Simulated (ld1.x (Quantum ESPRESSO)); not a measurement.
# A PAW potential for N, from input to tests

Task: generate the file, and judge it by its errors in other configurations, its logarithmic derivatives, its ghosts and its cutoff.

Program: ld1.x (Quantum ESPRESSO) 7.5. Reference atom: PBE, scalar-relativistic, spherical and spin-unpolarised. All values are calculated.

**1. Settings**

Typed settings, in words:

- element: nitrogen (N, Z = 7)
- type: PAW
- frozen core: [He]
- valence charge: 5
- reference configuration: 2s2 2p3
- partial waves: 2s (bound): rcut 0.70, rcutus 0.90 bohr; 2s channel at 3.5 Ry: rcut 0.70, rcutus 0.90 bohr; 2p (bound): rcut 2.05, rcutus 2.70 bohr; 2p channel at 0.25 Ry: rcut 2.05, rcutus 2.70 bohr; 3d channel at 0.15 Ry: rcut 2.25, rcutus 2.75 bohr; 3d channel at 1.6 Ry: rcut 2.25, rcutus 2.75 bohr
- local potential: all-electron potential smoothed inside 2.15 bohr (lloc = -1)
- core correction: Bessel-smoothed model core inside 0.80 bohr
- augmentation charge: PSQ, inside the norm-conserving radii

An earlier all-electron run gives the scale for the radii.

All-electron outer shells of the reference configuration (PBE, scalar-relativistic, ld1.x):

```json
{"shell": "1s", "level (eV)": "-384.72", "outermost node (bohr)": "–", "outermost maximum (bohr)": "0.15"}
{"shell": "2s", "level (eV)": "-18.58", "outermost node (bohr)": "0.32", "outermost maximum (bohr)": "1.02"}
{"shell": "2p", "level (eV)": "-7.09", "outermost node (bohr)": "–", "outermost maximum (bohr)": "0.98"}
```

**2. Generating the potential**

File N.in:

```
 &input
   title='N', zed=7., rel=1, dft='PBE', iswitch=3,
   config='[He] 2s2 2p3 3d-2',
   nld=3, rlderiv=3.00, eminld=-3.0, emaxld=5.0, deld=0.02
 /
 &inputp
   pseudotype=3, lpaw=.true., tm=.true., lloc=-1, rcloc=2.15,
   nlcc=.true., new_core_ps=.true., rcore=0.80,
   which_augfun='PSQ', rmatch_augfun_nc=.true.,
   file_pseudopw='N.UPF', file_wfcaegen='ae.wfc', file_wfcncgen='nc.wfc', file_beta='beta', file_chi='chi', file_wfcusgen='us.wfc'
 /
6
2S  1  0   2.00   0.00  0.70  0.90  0.0
2S  1  0   0.00   3.50  0.70  0.90  0.0
2P  2  1   3.00   0.00  2.05  2.70  0.0
2P  2  1   0.00   0.25  2.05  2.70  0.0
3D  3  2  -2.00   0.15  2.25  2.75  0.0
3D  3  2  -2.00   1.60  2.25  2.75  0.0
 &test
   configts(1)='2s2 2p3'
 /
```

The run is started by

```bash
$ ld1.x < N.in > N.out
```

Output in N.out (without the banner and most projector matrices):

```text
     Program LD1 v.7.5
     --------------------------- All-electron run ----------------------------

     N
     scalar relativistic calculation

     atomic number is  7.00
     dft =PBE   lsd =0 sic =0 latt =0  beta=0.20 tr2=1.0E-14
     Exchange-correlation= PBE
                           (   1   4   3   4   0   0   0)
     mesh =1085 r(mesh) =  99.89202 a.u. xmin = -7.00 dx = 0.01250
     1 Ry =  13.60569312 eV, c = 137.03599908

     n l     nl                  e(Ry)          e(Ha)          e(eV)
     1 0     1S 1( 2.00)       -28.2764       -14.1382      -384.7204
     2 0     2S 1( 2.00)        -1.3658        -0.6829       -18.5828
     2 1     2P 1( 3.00)        -0.5211        -0.2606        -7.0900

     final scf error:  5.8E-15 reached in  23 iterations

     Etot =    -108.906480 Ry,     -54.453240 Ha,   -1481.748142 eV

     Ekin =     108.686336 Ry,      54.343168 Ha,    1478.752934 eV
     Encl =    -256.222520 Ry,    -128.111260 Ha,   -3486.084983 eV
     Eh   =      51.762930 Ry,      25.881465 Ha,     704.270546 eV
     Exc  =     -13.133226 Ry,      -6.566613 Ha,    -178.686639 eV

     normalization and overlap integrals

     s(1S/1S) =  1.000000  <r> =   0.2297  <r2> =    0.0714  r(max) =   0.1483
     s(2S/2S) =  1.000000  <r> =   1.3197  <r2> =    2.1153  r(max) =   1.0167
     s(2P/2P) =  1.000000  <r> =   1.4841  <r2> =    2.9193  r(max) =   0.9793

     ------------------------ End of All-electron run ------------------------

     --------------------- Generating PAW atomic setup --------------------

      Generating local potential from pseudized AE potential:
      Matching radius rcloc =   2.1500

      Local pseudo, rcloc= 2.126 Estimated cut-off energy=     5.47 Ry

      Computing core charge for nlcc:

       r > 0.80 : true rho core
      Core charge pseudized with two Bessel functions
      Integrated core pseudo-charge :   0.20
      Wfc-us  2S rcutus= 0.909  Estimated cut-off energy=    52.47 Ry
      Wfc-us  2S rcutus= 0.909  Estimated cut-off energy=    61.39 Ry
      Wfc-us  2P rcutus= 2.729  Estimated cut-off energy=    10.99 Ry
      Wfc-us  2P rcutus= 2.729  Estimated cut-off energy=    21.51 Ry
      Wfc-us  3D rcutus= 2.729  Estimated cut-off energy=    13.69 Ry
      Wfc-us  3D rcutus= 2.729  Estimated cut-off energy=    15.77 Ry

     Required augmentation: PSQ   radius:    2.750000

     Q pseudized with Bessel functions
     Expected ecutrho=     601.5220 due to l1=  0   l2=  1

     Estimated PAW energy =  -27.607656 Ryd

     The PAW screened D coefficients
    -0.38736    -0.12899     0.00000     0.00000     0.00000     0.00000
    -0.12899    -0.03162     0.00000     0.00000     0.00000     0.00000
     0.00000     0.00000    -0.64364    -0.39104     0.00000     0.00000
     0.00000     0.00000    -0.39104    -1.55131     0.00000     0.00000
     0.00000     0.00000     0.00000     0.00000    -0.00713    -0.01088
     0.00000     0.00000     0.00000     0.00000    -0.01088    -0.00179

     The PAW descreened D coefficients (US)
    -0.41948    -0.17384     0.00000     0.00000     0.00000     0.00000
    -0.17384    -0.10432     0.00000     0.00000     0.00000     0.00000
     0.00000     0.00000     0.67318    -0.10111     0.00000     0.00000
     0.00000     0.00000    -0.10111    -4.06490     0.00000     0.00000
     0.00000     0.00000     0.00000     0.00000    -0.00003     0.00550
     0.00000     0.00000     0.00000     0.00000     0.00550     0.08034

     ------------------- End of pseudopotential generation -------------------

     [... the all-electron block is printed once more ...]


     Computing logarithmic derivative in   2.99774
     Computing logarithmic derivative in   2.99774
     Computing the partial wave expansion
     R is outside the sphere for l=    0 j= 0.00
     R is outside the sphere for l=    0 j= 0.00
     R is outside the sphere for l=    1 j= 0.00
     R is outside the sphere for l=    1 j= 0.00
     R is outside the sphere for l=    2 j= 0.00
     R is outside the sphere for l=    2 j= 0.00

     ---------------------- Testing the pseudopotential ----------------------

     N
     scalar relativistic calculation

     atomic number is  7.00   valence charge is  5.00
     dft = SLA  PW   PBX  PBC   lsd =0 sic =0 latt =0  beta=0.20 tr2=1.0E-14
     mesh =1085 r(mesh) =  99.89202 xmin = -7.00 dx = 0.01250

     n l     nl             e AE (Ry)        e PS (Ry)    De AE-PS (Ry)
     1 0     2S   1( 2.00)       -1.36581       -1.36581       -0.00000
     2 1     2P   1( 3.00)       -0.52111       -0.52111       -0.00000

     eps = 1.2E-15  iter =  3

     Etot =    -108.906480 Ry,     -54.453240 Ha,   -1481.748142 eV
     Etotps =   -27.607656 Ry,     -13.803828 Ha,    -375.621298 eV

     Ekin =      20.451188 Ry,      10.225594 Ha,     278.252589 eV
     Encl =     -51.263419 Ry,     -25.631710 Ha,    -697.474353 eV
     Ehrt =      16.337801 Ry,       8.168901 Ha,     222.287113 eV
     Ecxc =     -13.133226 Ry,      -6.566613 Ha,    -178.686647 eV
     (Ecc =      -0.222858 Ry,      -0.111429 Ha,      -3.032135 eV)

     ---------------------- End of pseudopotential test ----------------------
```

Run time: 1.1 s. Hardware: 1 thread of Neoverse-V2, shared host. This counts the later configuration tests of the new file too.

Partial waves on a coarse radial grid (AE all-electron, PS pseudo):

```
r (bohr)   2p AE   2p PS    2s AE   2s PS
   0.138  0.1228  0.0097  -0.3805  0.1533
   0.275  0.3248  0.0377  -0.1153  0.3097
   0.413  0.5043  0.0822   0.2450  0.4703
   0.550  0.6350  0.1392   0.5379  0.6237
   0.688  0.7209  0.2051   0.7377  0.7565
   0.825  0.7664  0.2741   0.8488  0.8497
   0.963  0.7808  0.3424   0.8924  0.8924
   1.100  0.7727  0.4043   0.8877  0.8877
   1.238  0.7491  0.4567   0.8516  0.8516
   1.375  0.7159  0.4963   0.7970  0.7970
   1.513  0.6766  0.5218   0.7321  0.7321
   1.650  0.6346  0.5326   0.6640  0.6640
   1.788  0.5913  0.5298   0.5956  0.5956
   1.925  0.5486  0.5152   0.5305  0.5305
   2.062  0.5072  0.4914   0.4696  0.4696
   2.200  0.4672  0.4613   0.4132  0.4132
   2.338  0.4295  0.4279   0.3621  0.3621
   2.475  0.3942  0.3941   0.3166  0.3166
   2.613  0.3612  0.3612   0.2758  0.2758
   2.750  0.3307  0.3307   0.2399  0.2399
   2.888  0.3024  0.3024   0.2081  0.2081
   3.025  0.2764  0.2764   0.1804  0.1804
   3.162  0.2525  0.2525   0.1562  0.1562
   3.300  0.2304  0.2304   0.1350  0.1350
   3.438  0.2101  0.2101   0.1165  0.1165
   3.575  0.1916  0.1916   0.1005  0.1005
```

**3. Testing the new file in other configurations**

File N.test.in:

```
 &input
   title='N', zed=7., rel=1, dft='PBE', iswitch=2,
   config='[He] 2s2 2p3 3d-2'
 /
 &test
   file_pseudo='N.UPF', nconf=8,
   configts(1)='2s2 2p3',
   configts(2)='2s2 2p2',
   configts(3)='2s2 2p1',
   configts(4)='2s2 2p0',
   configts(5)='2s2 2p2.5',
   configts(6)='2s2 2p3.3',
   configts(7)='2s1 2p3',
   configts(8)='2s1 2p4'
 /
```

The run is started by

```bash
$ ld1.x < N.test.in > N.test.out
```

N.test.out, the pseudopotential blocks, each with the warnings that came before it:

```text
     ---------------------- Testing the pseudopotential ----------------------

     N
     scalar relativistic calculation

     atomic number is  7.00   valence charge is  5.00
     dft =SLA  PW   PBX  PBC   lsd =0 sic =0 latt =0  beta=0.20 tr2=1.0E-14
     mesh =1085 r(mesh) =  99.89202 xmin = -7.00 dx = 0.01250

     n l     nl             e AE (Ry)        e PS (Ry)    De AE-PS (Ry)
     1 0     2S   1( 2.00)       -1.36581       -1.36581       -0.00000
     2 1     2P   1( 3.00)       -0.52111       -0.52111       -0.00000

     eps = 1.2E-15  iter =  3

     Etot =    -108.906480 Ry,     -54.453240 Ha,   -1481.748142 eV
     Etotps =   -27.607656 Ry,     -13.803828 Ha,    -375.621298 eV

     Ekin =      20.451188 Ry,      10.225594 Ha,     278.252589 eV
     Encl =     -51.263419 Ry,     -25.631710 Ha,    -697.474353 eV
     Ehrt =      16.337801 Ry,       8.168901 Ha,     222.287113 eV
     Ecxc =     -13.133226 Ry,      -6.566613 Ha,    -178.686647 eV
     (Ecc =      -0.222858 Ry,      -0.111429 Ha,      -3.032135 eV)

     ---------------------- End of pseudopotential test ----------------------

     BEWARE! Errors in PS-KS equations
     Warning: n=1, l=0 expected 0 nodes, found 1
     Warning: n=2, l=1 expected 0 nodes, found 1
     ---------------------- Testing the pseudopotential ----------------------

     N
     [...]
     n l     nl             e AE (Ry)        e PS (Ry)    De AE-PS (Ry)
     1 0     2S   1( 2.00)       -2.38592       -2.99426        0.60833  !
     2 1     2P   1( 2.00)       -1.52057       -1.52057        0.00000

     eps = 1.4E-27  iter =  6

     Etot =    -107.907526 Ry,     -53.953763 Ha,   -1468.156687 eV
     Etotps =   -17.193085 Ry,      -8.596542 Ha,    -233.923835 eV
     dEtot_ae =       0.998954 Ry
     dEtot_ps =      10.414571 Ry,   Delta E=      -9.415618 Ry

     [...]
     ---------------------- End of pseudopotential test ----------------------

     BEWARE! Errors in PS-KS equations
     ---------------------- Testing the pseudopotential ----------------------

     N
     [...]
     n l     nl             e AE (Ry)        e PS (Ry)    De AE-PS (Ry)
     1 0     2S   1( 2.00)       -3.61318       -5.00741        1.39424  !
     2 1     2P   1( 1.00)       -2.75706       -2.75706        0.00000

     eps = 2.9E-16  iter = 11

     Etot =    -105.786813 Ry,     -52.893407 Ha,   -1439.302915 eV
     Etotps =   -23.784585 Ry,     -11.892293 Ha,    -323.605769 eV
     dEtot_ae =       3.119667 Ry
     dEtot_ps =       3.823071 Ry,   Delta E=      -0.703404 Ry

     [...]
     ---------------------- End of pseudopotential test ----------------------

     ---------------------- Testing the pseudopotential ----------------------

     N
     [...]
     n l     nl             e AE (Ry)        e PS (Ry)    De AE-PS (Ry)
     1 0     2S   1( 2.00)       -5.00709       -5.00741        0.00033
     2 1     2P   1( 0.00)       -4.19522       -4.18246       -0.01276  !

     eps = 3.7E-15  iter = 11

     Etot =    -102.326325 Ry,     -51.163163 Ha,   -1392.220578 eV
     Etotps =   -21.027527 Ry,     -10.513764 Ha,    -286.094080 eV
     dEtot_ae =       6.580155 Ry
     dEtot_ps =       6.580129 Ry,   Delta E=       0.000025 Ry

     [...]
     ---------------------- End of pseudopotential test ----------------------

     ---------------------- Testing the pseudopotential ----------------------

     N
     [...]
     n l     nl             e AE (Ry)        e PS (Ry)    De AE-PS (Ry)
     1 0     2S   1( 2.00)       -1.84634       -1.84793        0.00158
     2 1     2P   1( 2.50)       -0.98810       -0.98962        0.00151

     eps = 5.4E-15  iter = 10

     Etot =    -108.532115 Ry,     -54.266058 Ha,   -1476.654655 eV
     Etotps =   -27.232943 Ry,     -13.616472 Ha,    -370.523072 eV
     dEtot_ae =       0.374364 Ry
     dEtot_ps =       0.374713 Ry,   Delta E=      -0.000348 Ry

     [...]
     ---------------------- End of pseudopotential test ----------------------

     ---------------------- Testing the pseudopotential ----------------------

     N
     [...]
     n l     nl             e AE (Ry)        e PS (Ry)    De AE-PS (Ry)
     1 0     2S   1( 2.00)       -1.11160       -1.11130       -0.00030
     2 1     2P   1( 3.30)       -0.27726       -0.27697       -0.00029

     eps = 2.4E-15  iter = 11

     Etot =    -109.025475 Ry,     -54.512738 Ha,   -1483.367158 eV
     Etotps =   -27.726601 Ry,     -13.863300 Ha,    -377.239624 eV
     dEtot_ae =      -0.118996 Ry
     dEtot_ps =      -0.118945 Ry,   Delta E=      -0.000051 Ry

     [...]
     ---------------------- End of pseudopotential test ----------------------

     BEWARE! Errors in PS-KS equations
     ---------------------- Testing the pseudopotential ----------------------

     N
     [...]
     n l     nl             e AE (Ry)        e PS (Ry)    De AE-PS (Ry)
     1 0     2S   1( 1.00)       -2.39419       -3.26575        0.87156  !
     2 1     2P   1( 3.00)       -1.52782       -1.52782        0.00000

     eps = 2.2E-28  iter =  6

     Etot =    -107.041641 Ry,     -53.520820 Ha,   -1456.375713 eV
     Etotps =   -16.012644 Ry,      -8.006322 Ha,    -217.863124 eV
     dEtot_ae =       1.864839 Ry
     dEtot_ps =      11.595012 Ry,   Delta E=      -9.730173 Ry

     [...]
     ---------------------- End of pseudopotential test ----------------------

     ---------------------- Testing the pseudopotential ----------------------

     N
     [...]
     n l     nl             e AE (Ry)        e PS (Ry)    De AE-PS (Ry)
     1 0     2S   1( 1.00)       -1.39869       -1.39878        0.00010
     2 1     2P   1( 4.00)       -0.55190       -0.55194        0.00003

     eps = 5.9E-16  iter =  7

     Etot =    -108.060693 Ry,     -54.030347 Ha,   -1470.240630 eV
     Etotps =   -26.761834 Ry,     -13.380917 Ha,    -364.113306 eV
     dEtot_ae =       0.845786 Ry
     dEtot_ps =       0.845822 Ry,   Delta E=      -0.000035 Ry

     [...]
     ---------------------- End of pseudopotential test ----------------------
```

3 tests gave no usable energy difference (2s2 2p2; 2s2 2p1; 2s1 2p3).

Energies count from the reference configuration 2s2 2p3; the error is all-electron less pseudo.

| valence configuration | charge | ΔE all-electron (eV) | error AE − PS (meV) |
| --- | --- | --- | --- |
| 2s2 2p0 | +3 | 89.528 | +0.3 |
| 2s2 2p2.5 | +0.5 | 5.093 | -4.7 |
| 2s2 2p3.3 | -0.3 | -1.619 | -0.7 |
| 2s1 2p4 | 0 | 11.508 | -0.5 |

**4. Scattering by logarithmic derivatives**

Taken from the files of the generation run. The phase is arctan(r·u′/u) with u = r·R, unwrapped, with energies in Ry. A pole is an energy at which the radial function vanishes at the test radius. The pseudo phase is shifted by a multiple of π to meet the all-electron one at the reference energy. Levels narrower than the energy grid can be missing from the poles. Left out: s, where the overlap operator is not positive , so their phases aren't trusted. The last column is the largest difference on the grid between −1 and +1 Ry.

| channel | radius (bohr) | reference (Ry) | poles AE | poles PS | window around the reference with phases within 0.05 rad (Ry) | largest difference near zero (rad) |
| --- | --- | --- | --- | --- | --- | --- |
| p | 3.00 | -0.52 | -0.38, 3.03 | -0.38, 2.79 | below 1.2 | 0.008 |
| d | 3.00 | 0.15 | 2.43 | 2.43 | below 3.9 | 0.000 |

Phases (rad) along the scan:

```
E (Ry)    p AE    p PS    d AE    d PS
 -3.00   1.375   1.374   1.392   1.392
 -2.52   1.355   1.354   1.378   1.378
 -2.04   1.328   1.327   1.361   1.361
 -1.56   1.284   1.284   1.338   1.339
 -1.08   1.188   1.187   1.307   1.307
 -0.60  -0.173  -0.174   1.260   1.260
 -0.12  -1.781  -1.781   1.179   1.179
  0.36  -1.994  -1.994   1.001   1.001
  0.84  -2.444  -2.452   0.394   0.394
  1.32  -3.768  -3.819  -0.937  -0.937
  1.80  -4.391  -4.425  -1.378  -1.378
  2.28  -4.580  -4.610  -1.537  -1.536
  2.76  -4.674  -4.707  -1.636  -1.634
  3.24  -4.739  -4.781  -1.734  -1.727
  3.72  -4.797  -4.858  -1.893  -1.863
  4.20  -4.865  -4.971  -2.417  -2.207
  4.68  -4.974  -5.218  -3.986  -3.502
```

**5. Plane-wave convergence, by spherical Bessel functions**

A separate test, outside the generator: the pseudo-atom's Hamiltonian at the reference potential is diagonalised in spherical Bessel functions j_l(qr) that vanish at 20 bohr, with q² up to the cutoff.

No cutoffs are read. The overlap operator is not positive in s (lowest eigenvalue -0.189), so the test is not defined there. The ghost test is not conclusive.

**6. What came out**

| quantity | value |
| --- | --- |
| cutoffs | not determined |
| bound ghosts | not determined |
| largest test error (AE − PS) | -4.7 meV, for 2s2 2p2.5 (3 tests unsolved) |
| largest phase difference near zero energy, channels read | 0.008 rad |
| lowest eigenvalue of the overlap (Bessel basis) | -0.189 (s) |
| density cutoff estimated by the generator | 602 Ry |

The overlap operator is not positive definite in s, so a plane-wave run would break down once the basis is large enough. By total energies transferability is very good where solved: the largest error is 4.7 meV on 5.1 eV, for 2s2 2p2.5. Of the tests 3 gave no usable energy difference, which is a warning in itself. No cutoffs are read. Ghosts could not be judged. Near zero energy the phases of the channels with partial waves that could be evaluated agree within 0.008 rad.
